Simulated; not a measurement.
# MgO2: what a guessed cell relaxes into, part 3 of 3

Where does this trial cell of MgO2 go when cell and atoms are let free?

DFT PBE, scalar-relativistic, plane waves, PAW. Earlier steps stand in the parts before.

**6. Final relaxation**

The end of the coarse run is made exact in the group found at a tolerance of 0.06 Å and reduced to its primitive cell.

Contents of input.yaml:

```yaml
crystal:
  lattice:
    - [3.1941935394, 0.0, 0.0]
    - [-1.5970967697, 2.7662527497, 0.0]
    - [0.0, 0.0, 7.014451116]
  atoms:
    - { symbol: Mg, position: [0.0, 0.0, 0.5] }
    - { symbol: Mg, position: [0.0, 0.0, 0.0] }
    - { symbol: O, position: [0.3333333333, 0.6666666667, 0.1438304388] }
    - { symbol: O, position: [0.6666666667, 0.3333333333, 0.6438304388] }
    - { symbol: O, position: [0.3333333333, 0.6666666667, 0.3561695612] }
    - { symbol: O, position: [0.6666666667, 0.3333333333, 0.8561695612] }
basis:
  ecutwfc: 420
kpoints:
  mp_grid: { grid: [12, 12, 4] }
hamiltonian:
  xc: pbe
scf:
  occupations: { method: gaussian, width: 0.02 }
output:
  forces: true
  stress: true
  eigenvalues: true
relax:
  adjacent_minimum: "off"
  f_tol: 0.01
  max_steps: 80
  cell: { stress_tol: 0.05 }
```

Run with:

```
> dft run input.yaml --threads 1 --pin off --max-ram 2560MiB --backend cpu --events-out ev --progress --plain --runs-dir out
```

Output:

```text
Warning: RAYON_NUM_THREADS=1 ignored (pool sized by the plan → 1); use --threads N
Engine: dft, x86_64-unknown-linux-gnu
Pseudopotentials: kind: paw
Pseudopotential: Mg, paw, valence charge 10, recommended cutoff 420 eV (normal), Mg.paw
Pseudopotential: O, paw, valence charge 6, recommended cutoff 420 eV (normal), O.paw
Functional definition: PBE
  parameter kappa = 0.804
  parameter beta = 0.06672455060314922
  exchange = pbe_x(kappa = kappa, mu = beta*pi^2/3)
  correlation = pbe_c(beta = beta)
Crystal: 6 atoms, lattice volume = 61.979 Å³
Basis set: ecut = 420 eV, 1199 PW (Γ), exchange–correlation on 48×48×96 points (8 copies of the dense FFT grid, shifted against one another)
Bands: 28, of which v1, the nominal top of the filled ones, is band 22 counted from 1 (21 counted from 0)
Symmetry: 24 space group operations
Space group: P63/mmc (ITA 194), of the structure as read, at distance tolerance 4.0e-5 Å
k-points: 57 of 576
Non-local potential: Mg, projectors of the file, l = 0: 3, l = 1: 2, l = 2: 1
Non-local potential: O, projectors of the file, l = 0: 2, l = 1: 2, l = 2: 1
PAW form: soft (Blöchl's): semilocal exchange-correlation on the pseudo side does not see the compensation charge
PAW one-centre angular grid: Mg, 110 points (default); XC on 64 Gauss nodes
PAW one-centre angular grid: O, 110 points (default); XC on 64 Gauss nodes
Initial density: superposition of atomic densities (neutral atoms: chi_scale 0, normalization atom), corrected by the library's trained network
Initial wavefunctions: pseudopotential atomic-orbital guess
Functional: x = pbe(κ = 0.804, μ = 0.2195149727645171), c = pbe(β = 0.06672455060314922)
SCF iter   1: F=—  HF=-6117.070865 eV  |F-HF|=—  |Δ(HF+E_count)|=         —  Δρ=5.10e-3  dr2=8.67e-3  ethr=1.77e-3  ⟨swp⟩=6.1  Hψ=7071  notcnv=0
preconditioner: auto → Resta (q_TF=auto, 2.577 Å⁻¹)  ε∞=3.7  [insulator: Δε(μ)=2.344 eV  Ē_g=15.165 eV  σ=0.020 eV  W_gap=1.00  n_scr=22 (ndim 8)  ℏωp=25.0 eV  f_vac=0.035  D(μ)=0.00/eV (n_scr^D=0)  ε∞_Penn≈3.7]
SCF iter   2: F=—  HF=-6117.070415 eV  |F-HF|=—  |Δ(HF+E_count)|=   4.50e-4  Δρ=2.79e-3  dr2=2.28e-3  ethr=1.97e-5  ⟨swp⟩=2.9  Hψ=3335  notcnv=0  defer=114
SCF iter   3: F=—  HF=-6117.070791 eV  |F-HF|=—  |Δ(HF+E_count)|=   3.76e-4  Δρ=4.63e-4  dr2=1.22e-4  ethr=5.19e-6  ⟨swp⟩=2.0  Hψ=2508  notcnv=0  defer=114
SCF iter   4: F=—  HF=-6117.070789 eV  |F-HF|=—  |Δ(HF+E_count)|=   1.68e-6  Δρ=1.48e-4  dr2=1.92e-5  ethr=2.77e-7  ⟨swp⟩=2.0  Hψ=2722  notcnv=0  defer=114
SCF iter   5: F=—  HF=-6117.070730 eV  |F-HF|=—  |Δ(HF+E_count)|=   5.97e-5  Δρ=5.94e-5  dr2=1.41e-6  ethr=4.37e-8  ⟨swp⟩=2.0  Hψ=2546  notcnv=0  defer=114
SCF iter   6: F=—  HF=-6117.070731 eV  |F-HF|=—  |Δ(HF+E_count)|=   9.28e-7  Δρ=2.54e-5  dr2=3.42e-7  ethr=3.21e-9  ⟨swp⟩=2.0  Hψ=2736  notcnv=0  defer=114
SCF iter   7: F=-6117.070731 eV  HF=-6117.070731 eV  |F-HF|=9.55e-9  |Δ(HF+E_count)|=   5.88e-8  Δρ=3.11e-6  dr2=3.28e-9  ethr=2.27e-10  ⟨swp⟩=8.0  Hψ=6531  notcnv=0
SCF 1 converged in 7 iterations: F = -6117.070731 eV  dr2 = 3.28e-9
relax step   1: F+E_penalty+E_count = -6117.07073059 eV  Δ(F+E_penalty+E_count) = +0.000e0 eV  max|allowed force component| = 7.938e-4 eV/Å  Δτ_max = 0.0000 Å  P = +0.002 GPa  Ω = 61.979 Å³  (7 SCF iters, dr2 threshold 1.00e-7 eV, accepted)
Crystal: 6 atoms, lattice volume = 61.981 Å³
Initial density: handed on by an earlier stage of this run
Initial wavefunctions: those handed on with the density
iter 1 solved again at ethr=4.69e-9 eV; its pass at ethr=3.10e-3 eV (dr2=2.07e-6 eV) is discarded
SCF iter   1: F=—  HF=-6117.070754 eV  |F-HF|=—  |Δ(HF+E_count)|=         —  Δρ=1.27e-4  dr2=2.33e-6  ethr=4.69e-9  ⟨swp⟩=2.0  Hψ=7362  notcnv=0
preconditioner: auto → Resta (q_TF=auto, 2.577 Å⁻¹)  ε∞=3.7  [insulator: Δε(μ)=2.314 eV  Ē_g=15.177 eV  σ=0.020 eV  W_gap=1.00  n_scr=22 (ndim 8)  ℏωp=25.0 eV  f_vac=0.044  D(μ)=0.00/eV (n_scr^D=0)  ε∞_Penn≈3.7]
SCF iter   2: F=—  HF=-6117.070681 eV  |F-HF|=—  |Δ(HF+E_count)|=   7.35e-5  Δρ=6.02e-5  dr2=5.26e-7  ethr=4.69e-9  ⟨swp⟩=2.6  Hψ=2231  notcnv=0
SCF iter   3: F=—  HF=-6117.070681 eV  |F-HF|=—  |Δ(HF+E_count)|=   7.90e-8  Δρ=8.29e-6  dr2=3.38e-8  ethr=1.19e-9  ⟨swp⟩=2.4  Hψ=2259  notcnv=0
SCF iter   4: F=-6117.070681 eV  HF=-6117.070681 eV  |F-HF|=5.35e-10  |Δ(HF+E_count)|=   6.70e-9  Δρ=2.87e-6  dr2=5.12e-9  ethr=1.44e-11  ⟨swp⟩=4.0  Hψ=5132  notcnv=0
SCF 2 converged in 4 iterations: F = -6117.070681 eV  dr2 = 5.12e-9
relax step   2: F+E_penalty+E_count = -6117.07068091 eV  Δ(F+E_penalty+E_count) = +4.968e-5 eV  max|allowed force component| = 7.759e-4 eV/Å  Δτ_max = 0.0002 Å  P = +0.011 GPa  Ω = 61.981 Å³  energy of the carried Pulay correction = -5.228e-5 eV  (4 SCF iters, dr2 threshold 6.33e-9 eV, accepted)
Initial wavefunctions: pseudopotential atomic-orbital guess (no wavefunctions were taken with the density)
iter 1 solved again at ethr=4.30e-8 eV; its pass at ethr=3.10e-3 eV (dr2=1.89e-5 eV) is discarded
SCF iter   1: F=—  HF=-6117.070846 eV  |F-HF|=—  |Δ(HF+E_count)|=         —  Δρ=5.88e-6  dr2=5.92e-9  ethr=4.30e-8  ⟨swp⟩=3.4  Hψ=11533  notcnv=0
preconditioner: auto → Resta (q_TF=auto, 2.577 Å⁻¹)  ε∞=3.7  [insulator: Δε(μ)=2.314 eV  Ē_g=15.176 eV  σ=0.020 eV  W_gap=1.00  n_scr=22 (ndim 8)  ℏωp=25.0 eV  f_vac=0.044  D(μ)=0.00/eV (n_scr^D=0)  ε∞_Penn≈3.7]
SCF iter   2: F=—  HF=-6117.070775 eV  |F-HF|=—  |Δ(HF+E_count)|=   7.17e-5  Δρ=2.75e-6  dr2=2.69e-9  ethr=1.35e-11  ⟨swp⟩=3.0  Hψ=3781  notcnv=0
SCF iter   3: F=—  HF=-6117.070775 eV  |F-HF|=—  |Δ(HF+E_count)|=   2.73e-9  Δρ=9.47e-7  dr2=5.83e-10  ethr=6.12e-12  ⟨swp⟩=2.3  Hψ=2376  notcnv=0
SCF iter   4: F=—  HF=-6117.070775 eV  |F-HF|=—  |Δ(HF+E_count)|=  4.17e-10  Δρ=4.97e-7  dr2=6.03e-11  ethr=1.32e-12  ⟨swp⟩=2.0  Hψ=2394  notcnv=0
SCF iter   5: F=-6117.070775 eV  HF=-6117.070775 eV  |F-HF|=9.09e-12  |Δ(HF+E_count)|=  5.37e-11  Δρ=2.92e-7  dr2=1.50e-11  ethr=1.00e-12  ⟨swp⟩=4.0  Hψ=5138  notcnv=0
SCF 3 converged in 5 iterations: F = -6117.070775 eV  dr2 = 1.50e-11
relax step   3: F+E_penalty+E_count = -6117.07077459 eV  Δ(F+E_penalty+E_count) = -9.368e-5 eV  max|allowed force component| = 6.666e-4 eV/Å  Δτ_max = 0.0000 Å  P = +0.013 GPa  Ω = 61.981 Å³  stress off target by 3.99e-2 GPa  SCF on the basis re-selected at this cell (its energy is not comparable with the rows above)  (5 SCF iters)
basis re-selected at this cell: Δ(F+E_penalty+E_count) = -9.368e-5 eV, ΔP = +0.001 GPa vs the last step (what re-selecting the basis moved, of the pressure what is left beyond the Pulay correction that the steps carried, after the strain that the cell walked since its last selection, with what the two solves' SCF thresholds leave and, on support functions, any second-order correction that the steps lacked; it is no measure of the basis error at this ecutwfc). This SCF's stress stands 3.99e-2 GPa from its target on what of the cell is left free (relax.cell.stress_tol is 5.00e-2 GPa) and its largest allowed force component is 6.67e-4 eV/Å (relax.f_tol is 1.00e-2 eV/Å): within both
SCF converged after 5 iterations
Free energy (F): -6117.070775 eV
Harris-Foulkes:  -6117.070775 eV  (|F-HF|=9.09e-12)
Internal energy: -6117.070775 eV  (E = F + TS)
E sigma→0 (E₀):  -6117.070775 eV
Fermi energy:    7.618609 eV
--- Per-component energies (eV) ---
  E_band       = -707.616507
  E_kinetic    = 853.111868
  E_local      = -4284.663379  (includes V_loc(G=0)·N_el)
  E_nonlocal   = 383.127700
  E_hartree    = 1494.413925
  E_xc         = -353.877055
  E_vxc        = -452.332585  (∫ρ·V_xc dr)
  E_paw        = -1215.113256  (= ΣΔE_a)
  E_vpaw       = -195.697702  (= ΣTr[D̂ρ^β])
  E_aug_tail   = 0.009826  (compensation charges beyond the density's cutoff)
  E_ewald      = -2994.080402
  E_smearing   = -0.000000  (= −TS)
  E_closure    = 0.000000  (closes the sum)
  Σ components = -6117.070775   (vs F -6117.070775, Δ=0.00e0)
--- Forces (eV/Å), atoms counted from 1 ---
  atom   1  Mg     0.00000000    -0.00000000     0.00000000
  atom   2  Mg     0.00000000    -0.00000000     0.00000000
  atom   3  O     -0.00000000    -0.00000000    -0.00066658
  atom   4  O     -0.00000000     0.00000000    -0.00066658
  atom   5  O     -0.00000000    -0.00000000     0.00066658
  atom   6  O     -0.00000000     0.00000000     0.00066658
  max |Σ_I F_I| component: 1.30e-17 eV/Å
--- Stress (GPa, compression-positive) ---
       -0.001079       0.000000       0.000000
        0.000000      -0.001079       0.000000
        0.000000       0.000000       0.039934
  P = ⅓ Tr σ = 0.0126 GPa (0.126 kbar)
--- Band table (eV; the first three rows and the last of 57) ---
  k-point 0: bands = ["-67.0866", "-67.0864", "-33.8648", "-33.8579", "-33.8248", "-33.8248", "-33.8243", "-33.8243", "-14.8420", "-14.3448", "-9.7302", "-8.1351", "-1.1951", "1.5117", "2.6402", "2.6402", "3.1420", "3.1420", "5.6764", "5.6764", "6.4614", "6.4614", "8.7757", "11.1369", "11.4024", "11.6168", "15.9200", "18.6194"]
  k-point 1: bands = ["-67.0866", "-67.0864", "-33.8638", "-33.8589", "-33.8247", "-33.8247", "-33.8244", "-33.8244", "-14.7791", "-14.4297", "-9.5131", "-8.3966", "-0.8076", "1.0796", "2.7007", "2.7007", "3.0521", "3.0521", "5.8059", "5.8059", "6.3567", "6.3567", "9.0614", "10.4497", "11.8663", "11.9914", "15.8565", "17.2618"]
  k-point 2: bands = ["-67.0865", "-67.0865", "-33.8613", "-33.8613", "-33.8245", "-33.8245", "-33.8245", "-33.8245", "-14.6151", "-14.6151", "-8.9758", "-8.9758", "0.1163", "0.1163", "2.8626", "2.8626", "2.8626", "2.8626", "6.0932", "6.0932", "6.0932", "6.0932", "9.6953", "9.6953", "12.2302", "12.2302", "16.0843", "16.0843"]
  k-point 56: bands = ["-67.0839", "-67.0839", "-33.8543", "-33.8543", "-33.8482", "-33.8482", "-33.8479", "-33.8479", "-14.2331", "-14.2331", "-8.5725", "-8.5725", "0.1970", "0.1970", "1.2134", "1.2134", "1.4441", "1.4441", "5.1015", "5.1015", "5.2673", "5.2673", "10.4065", "10.4065", "16.1957", "16.1957", "17.6027", "17.6027"]
--- Relaxed structure (2 steps of the walk, 2 accepted, 1 SCFs on fresh bases) ---
  F+E_penalty+E_count = -6117.07077459 eV   max|allowed force component| = 6.666e-4 eV/Å   (the final SCF, on the basis selected at the relaxed cell)
  cell:  # Å, volume = 61.9812 Å³
    - [3.1947030117000863, -8.290578726366499e-34, 7.617186904383108e-21]
    - [-1.5973515058500432, 2.76669396567893, -3.808593452191823e-21]
    - [1.672734745825827e-20, -6.827293628546323e-34, 7.012428315153042]
  atoms:
    - { symbol: Mg, position: [8.46355932592047e-35, 7.25232727057221e-36, 0.5000000000000001] }
    - { symbol: Mg, position: [8.40583735649066e-35, 7.252327270572241e-36, -6.440288737230592e-22] }
    - { symbol: O, position: [0.33333333333333337, 0.6666666666666667, 0.1438022065282297] }
    - { symbol: O, position: [0.6666666666666667, 0.33333333333333337, 0.6438022065282297] }
    - { symbol: O, position: [0.33333333333333337, 0.6666666666666667, 0.35619779347177033] }
    - { symbol: O, position: [0.6666666666666667, 0.33333333333333337, 0.8561977934717704] }
```

Wall time 24 s (1 thread of Intel Xeon at 2.50GHz (Skylake/Cascade Lake), shared host); peak memory 0.4 GiB.

The steps of the relaxation:

| step | energy from step 1 (eV/cell) | largest force component (eV/Å) | pressure (GPa) | volume (Å³) |
| --- | --- | --- | --- | --- |
| 1 | 0.0000 | 0.0008 | 0.00 | 61.98 |
| 2 | 0.0000 | 0.0008 | 0.01 | 61.98 |
| 3 | 0.0000 | 0.0007 | 0.01 | 61.98 |

Step 1 is the start. Step 3 repeats the geometry before it on a plane-wave basis chosen anew for that cell, so its energy need not be comparable with the rows above.

|  | before | after | change |
| --- | --- | --- | --- |
| a (Å) | 3.194 | 3.195 | 0.0 % |
| b (Å) | 3.194 | 3.195 | 0.0 % |
| c (Å) | 7.014 | 7.012 | 0.0 % |
| volume (Å³/atom) | 10.33 | 10.33 | 0.0 % |
| shortest distance (Å) | 1.489 | 1.489 | 0.0 % |
| space group (0.01 Å) | P6_3/mmc | P6_3/mmc | same |

Forces and stress were held to the start's 24 operations: a distortion of lower symmetry was not tested.

**7. Results**

What follows sums up all 3 parts. Changes of volume or cell count from the first structure of part 1.

| quantity | value |
| --- | --- |
| symmetry at the end (tolerance 0.02 Å) | space group P6_3/mmc (No. 194) |
| conventional cell | a = 3.195 Å, b = 3.195 Å, c = 7.012 Å, α = 90.00°, β = 90.00°, γ = 120.00° |
| volume | 10.33 Å³/atom |
| energy over the elements (uncorrected; H, N, O, F and Cl as molecules) | -1.60 eV/atom |
| gap on the mesh | 2.31 eV |

The symmetry goes from space group Cmcm (No. 63) to space group P6_3/mmc (No. 194), and the volume per atom shrinks by 19.6 % from the first guess. A negative formation energy is needed for stability but isn't enough; other structures and compounds were not set against it here. No finished test with a distortion of lower symmetry is shown, so the end may be a saddle point. Other magnetic orders were not searched.

Counted by bands, a gap of 0.02 eV stays open on the mesh in one run that reads as metallic: the smearing reaches across it.
